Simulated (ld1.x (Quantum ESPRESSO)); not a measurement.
# A PAW potential for Cm, from input to tests

Task: generate the file, and judge it by its errors in other configurations, its logarithmic derivatives, its ghosts and its cutoff.

Method: ld1.x (Quantum ESPRESSO) 7.5, LDA (PW92), scalar-relativistic.

## (1) The design

The settings as typed:

```
element                 : curium (Cm, Z = 96)
type                    : PAW
frozen core             : [Xe] 4f14 5d10
valence charge          : 18
reference configuration : 5f7 6s2 6p6 6d1 7s2 7p0
partial waves           : 6s (bound): rcut 1.70, rcutus 1.75 bohr; 7s (bound): rcut 1.70, rcutus 1.75 bohr; 6p (bound): rcut 2.60, rcutus 3.40 bohr; 7p (bound, empty): rcut 2.60, rcutus 3.40 bohr; 6d (bound): rcut 3.35, rcutus 4.00 bohr; 6d channel at 0.2 Ry: rcut 3.35, rcutus 4.00 bohr; 5f (bound): rcut 0.95, rcutus 1.10 bohr; 5f channel at 1.15 Ry: rcut 0.95, rcutus 1.10 bohr
local potential         : all-electron potential smoothed inside 2.40 bohr (lloc = -1)
core correction         : a·sin(br)/r model core inside 0.60 bohr
augmentation charge     : PSQ, radius 1.05 bohr
```

The outer shells as boxes (Hund's rule for the drawing; the calculation is spin-unpolarised):

```
[Xe] core
4f [↑↓][↑↓][↑↓][↑↓][↑↓][↑↓][↑↓]
5d [↑↓][↑↓][↑↓][↑↓][↑↓]
5f [↑ ][↑ ][↑ ][↑ ][↑ ][↑ ][↑ ]
6s [↑↓]
6p [↑↓][↑↓][↑↓]
6d [↑ ][  ][  ][  ][  ]
7s [↑↓]
7p [  ][  ][  ]
```

An earlier all-electron run gives the scale for the radii.

All-electron outer shells of the reference configuration (LDA (PW92), scalar-relativistic, ld1.x):

```
shell  level (eV)  outermost node (bohr)  outermost maximum (bohr)
   5p     -247.42                   0.38                      0.65
   5d     -121.03                   0.40                      0.73
   6s      -56.28                   0.71                      1.23
   6p      -26.10                   0.82                      1.49
   5f       -6.92                   0.40                      0.91
   7s       -4.70                   1.60                      3.23
   6d       -2.18                   0.98                      2.25
   7p       -1.18                   2.06                      4.76
```

## (2) The generation run

Cm.in reads:

```
 &input
   title='Cm', zed=96., rel=1, dft='PW', iswitch=3,
   config='[Rn] 5f7 6d1 7s2 7p0',
   nld=4, rlderiv=4.35, eminld=-6.0, emaxld=5.0, deld=0.02
 /
 &inputp
   pseudotype=3, lpaw=.true., tm=.true., lloc=-1, rcloc=2.40,
   nlcc=.true., rcore=0.60,
   which_augfun='PSQ', rmatch_augfun=1.05,
   file_pseudopw='Cm.UPF', file_wfcaegen='ae.wfc', file_wfcncgen='nc.wfc', file_beta='beta', file_chi='chi', file_wfcusgen='us.wfc'
 /
8
6S  1  0   2.00   0.00  1.70  1.75  0.0
7S  2  0   2.00   0.00  1.70  1.75  0.0
6P  2  1   6.00   0.00  2.60  3.40  0.0
7P  3  1   0.00   0.00  2.60  3.40  0.0
6D  3  2   1.00   0.00  3.35  4.00  0.0
6D  3  2   0.00   0.20  3.35  4.00  0.0
5F  4  3   7.00   0.00  0.95  1.10  0.0
5F  4  3   0.00   1.15  0.95  1.10  0.0
 &test
   configts(1)='5f7 6s2 6p6 6d1 7s2 7p0'
 /
```

Command:

```bash
ld1.x < Cm.in > Cm.out
```

The output, Cm.out (without the banner and most projector matrices):

```text
     Program LD1 v.7.5
     --------------------------- All-electron run ----------------------------

     Cm
     scalar relativistic calculation

     atomic number is 96.00
     dft =PW   lsd =0 sic =0 latt =0  beta=0.20 tr2=1.0E-14
     Exchange-correlation= PW
                           (   1   4   0   0   0   0   0)
     mesh =1295 r(mesh) = 100.54967 a.u. xmin = -7.00 dx = 0.01250
     1 Ry =  13.60569312 eV, c = 137.03599908

     n l     nl                  e(Ry)          e(Ha)          e(eV)
     1 0     1S 1( 2.00)     -9473.3303     -4736.6652   -128891.2250
     2 0     2S 1( 2.00)     -1800.9668      -900.4834    -24503.4014
     2 1     2P 1( 6.00)     -1471.4554      -735.7277    -20020.1701
     3 0     3S 1( 2.00)      -461.1002      -230.5501     -6273.5884
     3 1     3P 1( 6.00)      -370.6570      -185.3285     -5043.0459
     4 0     4S 1( 2.00)      -120.5525       -60.2762     -1640.1999
     4 1     4P 1( 6.00)       -91.0857       -45.5428     -1239.2836
     3 2     3D 1(10.00)      -297.6767      -148.8384     -4050.0984
     5 0     5S 1( 2.00)       -27.5223       -13.7612      -374.4603
     5 1     5P 1( 6.00)       -18.1851        -9.0925      -247.4207
     4 2     4D 1(10.00)       -63.3564       -31.6782      -862.0084
     6 0     6S 1( 2.00)        -4.1367        -2.0683       -56.2826
     5 2     5D 1(10.00)        -8.8955        -4.4477      -121.0291
     4 3     4F 1(14.00)       -34.5922       -17.2961      -470.6504
     6 1     6P 1( 6.00)        -1.9186        -0.9593       -26.1036
     5 3     5F 1( 7.00)        -0.5088        -0.2544        -6.9222
     6 2     6D 1( 1.00)        -0.1600        -0.0800        -2.1767
     7 0     7S 1( 2.00)        -0.3458        -0.1729        -4.7047
     7 1     7P 1( 0.00)        -0.0868        -0.0434        -1.1813

     final scf error:  3.1E-15 reached in  37 iterations

     Etot =  -62420.739493 Ry,  -31210.369746 Ha, -849277.426047 eV

     Ekin =   74968.226537 Ry,   37484.113269 Ha, 1019994.684240 eV
     Encl = -159461.750603 Ry,  -79730.875301 Ha,-2169587.643554 eV
     Eh   =   23062.558581 Ry,   11531.279291 Ha,  313782.094689 eV
     Exc  =    -989.774009 Ry,    -494.887004 Ha,  -13466.561421 eV

     normalization and overlap integrals

     s(1S/1S) =  1.000000  <r> =   0.0128  <r2> =    0.0002  r(max) =   0.0075
     s(2S/2S) =  1.000000  <r> =   0.0537  <r2> =    0.0034  r(max) =   0.0450
     s(2P/2P) =  1.000000  <r> =   0.0507  <r2> =    0.0032  r(max) =   0.0392
     s(3S/3S) =  1.000000  <r> =   0.1386  <r2> =    0.0220  r(max) =   0.1285
     s(3P/3P) =  1.000000  <r> =   0.1439  <r2> =    0.0241  r(max) =   0.1318
     s(4S/4S) =  1.000000  <r> =   0.2988  <r2> =    0.1007  r(max) =   0.2860
     s(4P/4P) =  1.000000  <r> =   0.3240  <r2> =    0.1191  r(max) =   0.3082
     s(3D/3D) =  1.000000  <r> =   0.1312  <r2> =    0.0201  r(max) =   0.1079
     s(5S/5S) =  1.000000  <r> =   0.6123  <r2> =    0.4191  r(max) =   0.5831
     s(5P/5P) =  1.000000  <r> =   0.6921  <r2> =    0.5376  r(max) =   0.6526
     s(4D/4D) =  1.000000  <r> =   0.3353  <r2> =    0.1292  r(max) =   0.3082
     s(6S/6S) =  1.000000  <r> =   1.3421  <r2> =    2.0130  r(max) =   1.2345
     s(5D/5D) =  1.000000  <r> =   0.8044  <r2> =    0.7346  r(max) =   0.7303
     s(4F/4F) =  1.000000  <r> =   0.3276  <r2> =    0.1250  r(max) =   0.2653
     s(6P/6P) =  1.000000  <r> =   1.6827  <r2> =    3.1942  r(max) =   1.4891
     s(5F/5F) =  1.000000  <r> =   1.2317  <r2> =    1.8800  r(max) =   0.9145
     s(6D/6D) =  1.000000  <r> =   3.1701  <r2> =   12.2592  r(max) =   2.2494
     s(7S/7S) =  1.000000  <r> =   3.7917  <r2> =   16.2983  r(max) =   3.2322
     s(7P/7P) =  1.000000  <r> =   5.8304  <r2> =   39.1673  r(max) =   4.7619

     ------------------------ End of All-electron run ------------------------

     --------------------- Generating PAW atomic setup --------------------

      Generating local potential from pseudized AE potential:
      Matching radius rcloc =   2.4000

      Local pseudo, rcloc= 2.425 Estimated cut-off energy=     4.27 Ry

      Computing core charge for nlcc:

       r > 0.61 : true rho core
       r < 0.61 : rho core = a sin(br)/r    a=  80.00  b=   3.56

      Integrated core pseudo-charge :  26.70
      Wfc-us  6S rcutus= 1.752  Estimated cut-off energy=    17.11 Ry
      Wfc-us  7S rcutus= 1.752  Estimated cut-off energy=    30.35 Ry
      Wfc-us  6P rcutus= 3.441  Estimated cut-off energy=     7.60 Ry
      Wfc-us  7P rcutus= 3.441  Estimated cut-off energy=    14.17 Ry
      Wfc-us  6D rcutus= 3.997  Estimated cut-off energy=     7.28 Ry
      Wfc-us  6D rcutus= 3.997  Estimated cut-off energy=    11.70 Ry
      Wfc-us  5F rcutus= 1.089  Estimated cut-off energy=   130.29 Ry
      Wfc-us  5F rcutus= 1.089  Estimated cut-off energy=   134.89 Ry

     Required augmentation: PSQ   radius:    1.050000

     Q pseudized with Bessel functions
     Expected ecutrho=     542.3953 due to l1=  3   l2=  3

     Estimated PAW energy =-1150.904383 Ryd

     The PAW screened D coefficients
     5.57286     1.68606     0.00000     0.00000     0.00000     0.00000
     0.00000     0.00000
     1.68606     0.51222     0.00000     0.00000     0.00000     0.00000
     0.00000     0.00000
     0.00000     0.00000    -1.21455     0.77894     0.00000     0.00000
     0.00000     0.00000
     0.00000     0.00000     0.77894     0.91757     0.00000     0.00000
     0.00000     0.00000
     0.00000     0.00000     0.00000     0.00000    -0.06564     0.02329
     0.00000     0.00000
     0.00000     0.00000     0.00000     0.00000     0.02329     0.03037
     0.00000     0.00000
     0.00000     0.00000     0.00000     0.00000     0.00000     0.00000
    -8.82702    -6.20457
     0.00000     0.00000     0.00000     0.00000     0.00000     0.00000
    -6.20457    -4.46512

     The PAW descreened D coefficients (US)
    -1.37003    -0.44127     0.00000     0.00000     0.00000     0.00000
     0.00000     0.00000
    -0.44127    -0.14936     0.00000     0.00000     0.00000     0.00000
     0.00000     0.00000
     0.00000     0.00000     2.55918    -0.14031     0.00000     0.00000
     0.00000     0.00000
     0.00000     0.00000    -0.14031    -1.84909     0.00000     0.00000
     0.00000     0.00000
     0.00000     0.00000     0.00000     0.00000     0.61751     0.51783
     0.00000     0.00000
     0.00000     0.00000     0.00000     0.00000     0.51783     0.28238
     0.00000     0.00000
     0.00000     0.00000     0.00000     0.00000     0.00000     0.00000
    -7.71996    -5.37625
     0.00000     0.00000     0.00000     0.00000     0.00000     0.00000
    -5.37625    -3.83712

     ------------------- End of pseudopotential generation -------------------

     [... the all-electron block is printed once more ...]


     Computing logarithmic derivative in   4.33587
     Computing logarithmic derivative in   4.33587
     Computing the partial wave expansion
     R is outside the sphere for l=    0 j= 0.00
     R is outside the sphere for l=    0 j= 0.00
     R is outside the sphere for l=    1 j= 0.00
     R is outside the sphere for l=    1 j= 0.00
     R is outside the sphere for l=    2 j= 0.00
     R is outside the sphere for l=    2 j= 0.00
     R is outside the sphere for l=    3 j= 0.00
     R is outside the sphere for l=    3 j= 0.00

     ---------------------- Testing the pseudopotential ----------------------

     Cm
     scalar relativistic calculation

     atomic number is 96.00   valence charge is 18.00
     dft = SLA  PW   NOGX NOGC   lsd =0 sic =0 latt =0  beta=0.20 tr2=1.0E-14
     mesh =1295 r(mesh) = 100.54967 xmin = -7.00 dx = 0.01250

     n l     nl             e AE (Ry)        e PS (Ry)    De AE-PS (Ry)
     4 3     5F   1( 7.00)       -0.50877       -0.50890        0.00013
     1 0     6S   1( 2.00)       -4.13670       -4.13678        0.00008
     2 1     6P   1( 6.00)       -1.91858       -1.91871        0.00013
     3 2     6D   1( 1.00)       -0.15998       -0.15994       -0.00005
     2 0     7S   1( 2.00)       -0.34579       -0.34579        0.00001
     3 1     7P   1( 0.00)       -0.08682       -0.08682       -0.00000

     eps = 5.0E-15  iter = 10

     Etot =  -62420.739493 Ry,  -31210.369746 Ha, -849277.426047 eV
     Etotps = -1150.904393 Ry,    -575.452196 Ha,  -15658.851984 eV

     Ekin =     393.171009 Ry,     196.585505 Ha,    5349.364094 eV
     Encl =    -728.099211 Ry,    -364.049605 Ha,   -9906.294427 eV
     Ehrt =     173.797155 Ry,      86.898578 Ha,    2364.630759 eV
     Ecxc =    -989.773346 Ry,    -494.886673 Ha,  -13466.552411 eV
     (Ecc =     -80.075301 Ry,     -40.037650 Ha,   -1089.479971 eV)

     ---------------------- End of pseudopotential test ----------------------
```

It took 3 s on 1 thread of Neoverse-V1, shared host. This counts the later configuration tests of the new file too.

Partial waves on a coarse radial grid (AE all-electron, PS pseudo):

| r (bohr) | 7s AE | 7s PS |
| --- | --- | --- |
| 0.200 | -0.1047 | -0.1631 |
| 0.400 | 0.1170 | -0.2983 |
| 0.600 | 0.1164 | -0.3838 |
| 0.800 | -0.1274 | -0.4079 |
| 1.000 | -0.2685 | -0.3699 |
| 1.200 | -0.2565 | -0.2787 |
| 1.400 | -0.1482 | -0.1496 |
| 1.600 | -0.0013 | -0.0011 |
| 1.800 | 0.1474 | 0.1474 |
| 2.000 | 0.2790 | 0.2790 |
| 2.200 | 0.3860 | 0.3860 |
| 2.400 | 0.4674 | 0.4674 |
| 2.600 | 0.5250 | 0.5250 |
| 2.800 | 0.5622 | 0.5622 |
| 3.000 | 0.5825 | 0.5825 |
| 3.200 | 0.5890 | 0.5890 |
| 3.400 | 0.5848 | 0.5848 |
| 3.600 | 0.5723 | 0.5723 |
| 3.800 | 0.5536 | 0.5536 |
| 4.000 | 0.5304 | 0.5304 |
| 4.200 | 0.5041 | 0.5041 |
| 4.400 | 0.4759 | 0.4759 |
| 4.600 | 0.4467 | 0.4467 |
| 4.800 | 0.4171 | 0.4171 |
| 5.000 | 0.3878 | 0.3878 |
| 5.200 | 0.3591 | 0.3591 |

## (3) Configuration tests

Cm.test.in reads:

```
 &input
   title='Cm', zed=96., rel=1, dft='PW', iswitch=2,
   config='[Rn] 5f7 6d1 7s2 7p0'
 /
 &test
   file_pseudo='Cm.UPF', nconf=10,
   configts(1)='5f7 6s2 6p6 6d1 7s2 7p0',
   configts(2)='5f7 6s2 6p6 6d1 7s1 7p0',
   configts(3)='5f7 6s2 6p6 6d1 7s0 7p0',
   configts(4)='5f7 6s2 6p6 6d0 7s0 7p0',
   configts(5)='5f7 6s2 6p6 6d1 7s1.5 7p0',
   configts(6)='5f6 6s2 6p6 6d1 7s2 7p0',
   configts(7)='5f7 6s2 6p6 6d1.5 7s1.5 7p0',
   configts(8)='5f8 6s2 6p6 6d0 7s1 7p0',
   configts(9)='5f7 6s2 6p6 6d1 7s2 7p0', lsdts(9)=1,
   configts(10)='5f7 6s2 6p6 6d1 7s1 7p0', lsdts(10)=1
 /
```

Command:

```bash
ld1.x < Cm.test.in > Cm.test.out
```

Cm.test.out, the pseudopotential blocks, each with the warnings that came before it:

```text
     ---------------------- Testing the pseudopotential ----------------------

     Cm
     scalar relativistic calculation

     atomic number is 96.00   valence charge is 18.00
     dft =SLA  PW   NOGX NOGC   lsd =0 sic =0 latt =0  beta=0.20 tr2=1.0E-14
     mesh =1295 r(mesh) = 100.54967 xmin = -7.00 dx = 0.01250

     n l     nl             e AE (Ry)        e PS (Ry)    De AE-PS (Ry)
     4 3     5F   1( 7.00)       -0.50877       -0.50890        0.00013
     1 0     6S   1( 2.00)       -4.13670       -4.13678        0.00008
     2 1     6P   1( 6.00)       -1.91858       -1.91871        0.00013
     3 2     6D   1( 1.00)       -0.15998       -0.15994       -0.00005
     2 0     7S   1( 2.00)       -0.34579       -0.34579        0.00001
     3 1     7P   1( 0.00)       -0.08682       -0.08682       -0.00000

     eps = 5.7E-15  iter = 10

     Etot =  -62420.739493 Ry,  -31210.369746 Ha, -849277.426047 eV
     Etotps = -1150.904393 Ry,    -575.452196 Ha,  -15658.851984 eV

     Ekin =     393.171009 Ry,     196.585504 Ha,    5349.364092 eV
     Encl =    -728.099211 Ry,    -364.049605 Ha,   -9906.294425 eV
     Ehrt =     173.797155 Ry,      86.898578 Ha,    2364.630759 eV
     Ecxc =    -989.773346 Ry,    -494.886673 Ha,  -13466.552410 eV
     (Ecc =     -80.075301 Ry,     -40.037650 Ha,   -1089.479971 eV)

     ---------------------- End of pseudopotential test ----------------------

     Warning: n=2, l=1 expected 0 nodes, found 1
     ---------------------- Testing the pseudopotential ----------------------

     Cm
     [...]
     n l     nl             e AE (Ry)        e PS (Ry)    De AE-PS (Ry)
     4 3     5F   1( 7.00)       -0.98632       -0.98456       -0.00175
     1 0     6S   1( 2.00)       -4.61581       -4.61395       -0.00186
     2 1     6P   1( 6.00)       -2.39627       -2.39482       -0.00145
     3 2     6D   1( 1.00)       -0.59477       -0.59376       -0.00100
     2 0     7S   1( 1.00)       -0.74837       -0.74755       -0.00081
     3 1     7P   1( 0.00)       -0.41354       -0.41416        0.00062

     eps = 3.7E-15  iter = 26

     Etot =  -62420.197119 Ry,  -31210.098559 Ha, -849270.046678 eV
     Etotps = -1150.362043 Ry,    -575.181021 Ha,  -15651.472936 eV
     dEtot_ae =       0.542374 Ry
     dEtot_ps =       0.542350 Ry,   Delta E=       0.000024 Ry

     [...]
     ---------------------- End of pseudopotential test ----------------------

     ---------------------- Testing the pseudopotential ----------------------

     Cm
     [...]
     n l     nl             e AE (Ry)        e PS (Ry)    De AE-PS (Ry)
     4 3     5F   1( 7.00)       -1.53576       -1.53356       -0.00220
     1 0     6S   1( 2.00)       -5.16790       -5.16510       -0.00280
     2 1     6P   1( 6.00)       -2.94396       -2.94140       -0.00255
     3 2     6D   1( 1.00)       -1.08722       -1.08604       -0.00117
     2 0     7S   1( 0.00)       -1.18715       -1.18410       -0.00304
     3 1     7P   1( 0.00)       -0.77565       -0.78048        0.00482

     eps = 7.5E-15  iter = 20

     Etot =  -62419.231350 Ry,  -31209.615675 Ha, -849256.906724 eV
     Etotps = -1149.397471 Ry,    -574.698736 Ha,  -15638.349267 eV
     dEtot_ae =       1.508142 Ry
     dEtot_ps =       1.506922 Ry,   Delta E=       0.001220 Ry

     [...]
     ---------------------- End of pseudopotential test ----------------------

     Warning: n=3, l=2 expected 0 nodes, found 3
     ---------------------- Testing the pseudopotential ----------------------

     Cm
     [...]
     n l     nl             e AE (Ry)        e PS (Ry)    De AE-PS (Ry)
     4 3     5F   1( 7.00)       -2.27498       -2.36994        0.09496  !
     1 0     6S   1( 2.00)       -5.91348       -5.99753        0.08405  !
     2 1     6P   1( 6.00)       -3.67016       -3.72918        0.05902  !
     3 2     6D   1( 0.00)       -1.71617       -1.71617        0.00000
     2 0     7S   1( 0.00)       -1.71882       -1.73737        0.01855  !
     3 1     7P   1( 0.00)       -1.21169       -1.26189        0.05020  !

     eps = 6.5E-15  iter = 23

     Etot =  -62417.835599 Ry,  -31208.917800 Ha, -849237.916567 eV
     Etotps = -1147.981345 Ry,    -573.990673 Ha,  -15619.081892 eV
     dEtot_ae =       2.903893 Ry
     dEtot_ps =       2.923048 Ry,   Delta E=      -0.019155 Ry

     [...]
     ---------------------- End of pseudopotential test ----------------------

     ---------------------- Testing the pseudopotential ----------------------

     Cm
     [...]
     n l     nl             e AE (Ry)        e PS (Ry)    De AE-PS (Ry)
     4 3     5F   1( 7.00)       -0.73679       -0.73569       -0.00110
     1 0     6S   1( 2.00)       -4.36535       -4.36423       -0.00112
     2 1     6P   1( 6.00)       -2.14686       -2.14607       -0.00079
     3 2     6D   1( 1.00)       -0.36827       -0.36771       -0.00056
     2 0     7S   1( 1.50)       -0.54053       -0.54022       -0.00030
     3 1     7P   1( 0.00)       -0.24287       -0.24294        0.00007

     eps = 6.6E-15  iter = 16

     Etot =  -62420.518696 Ry,  -31210.259348 Ha, -849274.421960 eV
     Etotps = -1150.683520 Ry,    -575.341760 Ha,  -15655.846849 eV
     dEtot_ae =       0.220796 Ry
     dEtot_ps =       0.220873 Ry,   Delta E=      -0.000077 Ry

     [...]
     ---------------------- End of pseudopotential test ----------------------
```

5 tests gave no usable energy difference (5f6 6s2 6p6 6d1 7s2 7p0; 5f7 6s2 6p6 6d1.5 7s1.5 7p0; 5f8 6s2 6p6 6d0 7s1 7p0); the test run stopped with "negative rho".

The tests as a table, with energies relative to 5f7 6s2 6p6 6d1 7s2 7p0. A star marks tests that logged a warning.

| valence configuration | charge | ΔE all-electron (eV) | error AE − PS (meV) |
| --- | --- | --- | --- |
| 5f7 6s2 6p6 6d1 7s1 7p0 * | +1 | 7.379 | +0.3 |
| 5f7 6s2 6p6 6d1 7s0 7p0 | +2 | 20.519 | +17 |
| 5f7 6s2 6p6 6d0 7s0 7p0 * | +3 | 39.509 | -261 |
| 5f7 6s2 6p6 6d1 7s1.5 7p0 | +0.5 | 3.004 | -1.0 |

## (4) Scattering by logarithmic derivatives

Taken from the files of the generation run. The phase is arctan(r·u′/u) with u = r·R, unwrapped, with energies in Ry. A pole is an energy at which the radial function vanishes at the test radius. The pseudo phase is shifted by a multiple of π to meet the all-electron one at the reference energy. Levels narrower than the energy grid can be missing from the poles. Left out: s, p, where the overlap operator is not positive , so their phases aren't trusted. The last column is the largest difference on the grid between −1 and +1 Ry.

| channel | radius (bohr) | reference (Ry) | poles AE | poles PS | window around the reference with phases within 0.05 rad (Ry) | largest difference near zero (rad) |
| --- | --- | --- | --- | --- | --- | --- |
| d | 4.34 | -0.16 | 0.03, 2.35 | 0.02, 0.07, 4.65 | below 0.1 | 3.141 |
| f | 4.34 | -0.51 | -0.51, 1.65, 4.51 | -0.51, 1.65, 4.53 | the whole range | 0.000 |

Phases (rad) along the scan:

| E (Ry) | d AE | d PS | f AE | f PS |
| --- | --- | --- | --- | --- |
| -6.00 | 1.476 | 1.475 | 1.479 | 1.479 |
| -5.48 | 1.472 | 1.471 | 1.475 | 1.475 |
| -4.96 | 1.466 | 1.465 | 1.470 | 1.470 |
| -4.44 | 1.460 | 1.459 | 1.465 | 1.465 |
| -3.92 | 1.453 | 1.451 | 1.458 | 1.458 |
| -3.40 | 1.444 | 1.442 | 1.451 | 1.451 |
| -2.88 | 1.433 | 1.430 | 1.441 | 1.441 |
| -2.36 | 1.418 | 1.414 | 1.429 | 1.429 |
| -1.84 | 1.396 | 1.391 | 1.413 | 1.413 |
| -1.32 | 1.361 | 1.354 | 1.390 | 1.390 |
| -0.80 | 1.283 | 1.273 | 1.350 | 1.350 |
| -0.28 | 0.520 | 0.501 | -1.841 | -1.841 |
| 0.24 | -1.731 | -4.872 | -2.038 | -2.038 |
| 0.76 | -2.185 | -5.191 | -3.577 | -3.576 |
| 1.28 | -4.241 | -6.501 | -4.577 | -4.577 |
| 1.80 | -4.602 | -7.480 | -4.753 | -4.753 |
| 2.32 | -4.708 | -7.676 | -4.908 | -4.908 |
| 2.84 | -4.782 | -7.753 | -5.812 | -5.803 |
| 3.36 | -4.884 | -7.796 | -7.608 | -7.606 |
| 3.88 | -5.283 | -7.825 | -7.775 | -7.774 |
| 4.40 | -7.441 | -7.846 | -7.843 | -7.841 |
| 4.92 | -7.718 | -7.862 | -7.893 | -7.891 |

## (5) Plane-wave convergence, by spherical Bessel functions

This step uses the generator's waves and projectors in a separate script. Basis: spherical Bessel functions vanishing at 20 bohr, q² up to the cutoff; potential fixed at the reference.

No cutoffs are read. The overlap operator is not positive in s, p (lowest eigenvalue -15.907), so the test is not defined there. The ghost test is not conclusive.

## (6) Results

| quantity | value |
| --- | --- |
| cutoffs | not determined |
| bound ghosts | not determined |
| largest test error (AE − PS) | -261 meV, for 5f7 6s2 6p6 6d0 7s0 7p0 (one of 2 tests with a warning) (5 tests unsolved) |
| largest phase difference near zero energy, channels read | 3.141 rad |
| lowest eigenvalue of the overlap (Bessel basis) | -15.907 (s) |
| density cutoff estimated by the generator | 542 Ry |

**Reading.** The overlap operator is not positive definite in s, p, so a plane-wave run would break down once the basis is large enough. The worst unpolarised test, 5f7 6s2 6p6 6d0 7s0 7p0, is off by 261 meV on 39.5 eV; by total energies transferability rates as poor. The test run broke off, so later configurations gave nothing; the verdict rests on few tests. No cutoffs are read. Ghosts could not be judged. Of the channels read, d scatters worst near zero energy, by up to 3.14 rad. A step near π is an extra or missing state, not a misfit of shape.
